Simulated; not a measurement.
# Sr3Mo: one candidate structure, part 2 of 2

Aim: relax Sr3Mo from this start, Li3N type (P6/mmm, No. 191), and see where it ends.

DFT PBE, scalar-relativistic, plane waves, PAW. Earlier steps stand in the parts before.

### 4 Relaxing cell and atoms (candidate A)

The input, input.yaml:

```yaml
crystal:
  lattice:
    - [5.8507923972, 0.0, 0.0]
    - [-2.9253961986, 5.0669348482, 0.0]
    - [0.0, 0.0, 5.8039535983]
  atoms:
    - { symbol: Sr, position: [0.0, 0.0, 0.5] }
    - { symbol: Sr, position: [0.3333333333, 0.6666666667, 0.0] }
    - { symbol: Sr, position: [0.6666666667, 0.3333333333, 0.0] }
    - { symbol: Mo, position: [0.0, 0.0, 0.0] }
basis:
  ecutwfc: 420
kpoints:
  mp_grid: { grid: [12, 12, 8] }
hamiltonian:
  xc: pbe
scf:
  occupations: { method: gaussian, width: 0.1 }
output:
  forces: true
  stress: true
  eigenvalues: true
relax:
  adjacent_minimum: "off"
  f_tol: 0.01
  max_steps: 80
  cell: { stress_tol: 0.05 }
```

Started as:

```sh
> dft run input.yaml --threads 1 --pin off --max-ram 2560MiB --backend cpu --events-out ev --progress --plain --runs-dir out
```

The log of the run, shortened:

```text
Warning: RAYON_NUM_THREADS=1 ignored (pool sized by the plan → 1); use --threads N
[...]
Pseudopotentials: kind: paw
Pseudopotential: Sr, paw, valence charge 10, recommended cutoff 420 eV (normal), Sr.paw
Pseudopotential: Mo, paw, valence charge 14, recommended cutoff 420 eV (normal), Mo.paw
Functional definition: PBE
[...]
Crystal: 4 atoms, lattice volume = 172.062 Å³
Basis set: ecut = 420 eV, 3379 PW (Γ), exchange–correlation on 80×80×80 points (8 copies of the dense FFT grid, shifted against one another)
Bands: 27, of which v1, the nominal top of the filled ones, is band 22 counted from 1 (21 counted from 0)
Symmetry: 24 space group operations
Space group: P6/mmm (ITA 191), of the structure as read, at distance tolerance 5.6e-5 Å
k-points: 95 of 1152
[...]
SCF iter   1: F=—  HF=-15584.558914 eV  |F-HF|=—  |Δ(HF+E_count)|=         —  Δρ=7.04e-3  dr2=8.96e-2  ethr=1.77e-3  ⟨swp⟩=7.9  Hψ=13397  notcnv=0
[...]
  atom   4  Mo     0.00000000     0.00000000     0.00000000
[...]
--- Stress (GPa, compression-positive) ---
        0.004917       0.000000       0.000000
       -0.000000       0.004917       0.000000
        0.000000       0.000000       0.007633
  P = ⅓ Tr σ = 0.0058 GPa (0.058 kbar)
--- Band table (eV; the first three rows and the last of 95) ---
[... band rows left out ...]
[...]
--- Relaxed structure (3 steps of the walk, 3 accepted, 1 SCFs on fresh bases) ---
  F+E_penalty+E_count = -15584.55260073 eV   max|allowed force component| = 8.674e-18 eV/Å   (the final SCF, on the basis selected at the relaxed cell)
  cell:  # Å, volume = 172.1119 Å³
    - [5.870115127734034, 0.0, 0.0]
    - [-2.935057563867017, 5.083668823757009, 0.0]
    - [0.0, 0.0, 5.767492175016772]
  atoms:
    - { symbol: Sr, position: [-9.478009215515504e-38, 2.474593967429999e-38, 0.5] }
    - { symbol: Sr, position: [0.3333333333333333, 0.6666666666666667, 0.0] }
    - { symbol: Sr, position: [0.6666666666666666, 0.33333333333333326, 0.0] }
    - { symbol: Mo, position: [-5.854952190991103e-38, -7.423781902289998e-38, 0.0] }
```

Wall time 92 s (1 thread of Arm Neoverse V2, shared host); peak memory 0.61 GiB.

Step by step:

| step | energy from step 1 (eV/cell) | largest force component (eV/Å) | pressure (GPa) | volume (Å³) |
| --- | --- | --- | --- | --- |
| 1 | 0.0000 | 0.0000 | 0.02 | 172.06 |
| 2 | -0.0007 | 0.0000 | 0.00 | 172.15 |
| 3 | -0.0011 | 0.0000 | 0.01 | 172.11 |
| 4 | -0.0011 | 0.0000 | 0.01 | 172.11 |

Step 1 is the start. Step 4 repeats the geometry before it on a plane-wave basis chosen anew for that cell, so its energy need not be comparable with the rows above.

|  | before | after | change |
| --- | --- | --- | --- |
| a (Å) | 5.851 | 5.870 | +0.3 % |
| b (Å) | 5.851 | 5.870 | +0.3 % |
| c (Å) | 5.804 | 5.767 | -0.6 % |
| volume (Å³/atom) | 43.02 | 43.03 | 0.0 % |
| shortest distance (Å) | 2.902 | 2.884 | -0.6 % |
| space group (0.01 Å) | P6/mmm | P6/mmm | same |

Forces and stress were held to the start's 24 operations: a distortion of lower symmetry was not tested.

### 5 Changing settings: mp_grid.grid [18, 18, 12], preconditioner resta

The input, input.yaml:

```yaml
crystal:
  lattice:
    - [5.8701151277, 0.0, 0.0]
    - [-2.9350575639, 5.0836688238, 0.0]
    - [0.0, 0.0, 5.767492175]
  atoms:
    - { symbol: Sr, position: [0.0, 0.0, 0.5] }
    - { symbol: Sr, position: [0.3333333333, 0.6666666667, 0.0] }
    - { symbol: Sr, position: [0.6666666667, 0.3333333333, 0.0] }
    - { symbol: Mo, position: [0.0, 0.0, 0.0] }
basis:
  ecutwfc: 420
kpoints:
  mp_grid: { grid: [18, 18, 12] }
hamiltonian:
  xc: pbe
scf:
  occupations: { method: gaussian, width: 0.1 }
  mixing: { preconditioner: resta }
output:
  forces: true
  eigenvalues: true
  stress: true
```

Started as:

```sh
> dft run input.yaml --threads 1 --pin off --max-ram 2560MiB --backend cpu --events-out ev --progress --plain --runs-dir out
```

The log of the run, shortened:

```text
Warning: RAYON_NUM_THREADS=1 ignored (pool sized by the plan → 1); use --threads N
[...]
[... 4 set-up lines as earlier in the session ...]
[...]
Crystal: 4 atoms, lattice volume = 172.112 Å³
Basis set: ecut = 420 eV, 3379 PW (Γ), exchange–correlation on 80×80×80 points (8 copies of the dense FFT grid, shifted against one another)
Bands: 27, of which v1, the nominal top of the filled ones, is band 22 counted from 1 (21 counted from 0)
[... 2 set-up lines as earlier in the session ...]
k-points: 259 of 3888
[...]
SCF iter   1: F=—  HF=-15584.560596 eV  |F-HF|=—  |Δ(HF+E_count)|=         —  Δρ=7.07e-3  dr2=8.60e-2  ethr=1.77e-3  ⟨swp⟩=7.9  Hψ=36562  notcnv=0
[...]
SCF iter  10: F=-15584.552673 eV  HF=-15584.552673 eV  |F-HF|=3.69e-9  |Δ(HF+E_count)|=   2.29e-8  Δρ=9.86e-7  dr2=4.76e-9  ethr=2.27e-10  ⟨swp⟩=7.3  Hψ=31296  notcnv=0
[...]
SCF converged after 10 iterations
Free energy (F): -15584.552673 eV
[...]
E sigma→0 (E₀):  -15584.534861 eV
Entropy (-TS):   -0.035624 eV (-8.906 meV/atom)
Fermi energy:    6.075344 eV
[...]
--- Forces (eV/Å), atoms counted from 1 ---
  atom   1  Sr     0.00000000     0.00000000     0.00000000
  atom   2  Sr    -0.00000000    -0.00000000     0.00000000
  atom   3  Sr     0.00000000     0.00000000     0.00000000
  atom   4  Mo    -0.00000000     0.00000000     0.00000000
[...]
--- Stress (GPa, compression-positive) ---
        0.003192       0.000000       0.000000
        0.000000       0.003192       0.000000
        0.000000       0.000000       0.006062
  P = ⅓ Tr σ = 0.0041 GPa (0.041 kbar)
--- Band table (eV; the first three rows and the last of 259) ---
[... band rows left out ...]
[...]
```

Wall time 66 s (1 thread of Arm Neoverse V2, shared host); peak memory 0.97 GiB.

| run | ending | energy change | pressure (GPa) | gap (eV) | force (eV/Å) | cycles | time |
| --- | --- | --- | --- | --- | --- | --- | --- |
| step 4 | converged | 0 | 0.0 | 0.00 | 0.00 | - | 92 s |
| variant | converged | 0.0 meV/atom | 0.0 | 0.00 | 0.00 | 10 | 66 s |

Changing the k-point mesh and mixing leaves the energy as it was (0.0 meV/atom).

### 6 Ranking

The summary covers parts 1 to 2.

Formation energies count from the elements, computed with the same settings in runs not shown here.

Rows marked E are candidates relaxed earlier by the same steps.

| candidate | start | space group at the end | atoms | volume (Å³/atom) | energy above the lowest (meV/atom) | gap on the mesh (eV) | formation energy (eV/atom) |
| --- | --- | --- | --- | --- | --- | --- | --- |
| E1 | Cu3Au (L1_2) type (Pm-3m, No. 221) | Pm-3m | 4 | 35.14 | 0.0 | 0.00 | +1.030 |
| A | Li3N type (P6/mmm, No. 191) | P6/mmm | 4 | 43.03 | 7.8 | 0.00 | +1.038 |

E1 (Pm-3m) is lowest, 8 meV/atom under A. The ranking holds among these candidates alone. The lowest formation energy here, +1.03 eV/atom, is positive, so the elements lie lower than the structures tried; another structure of the compound can lie lower.
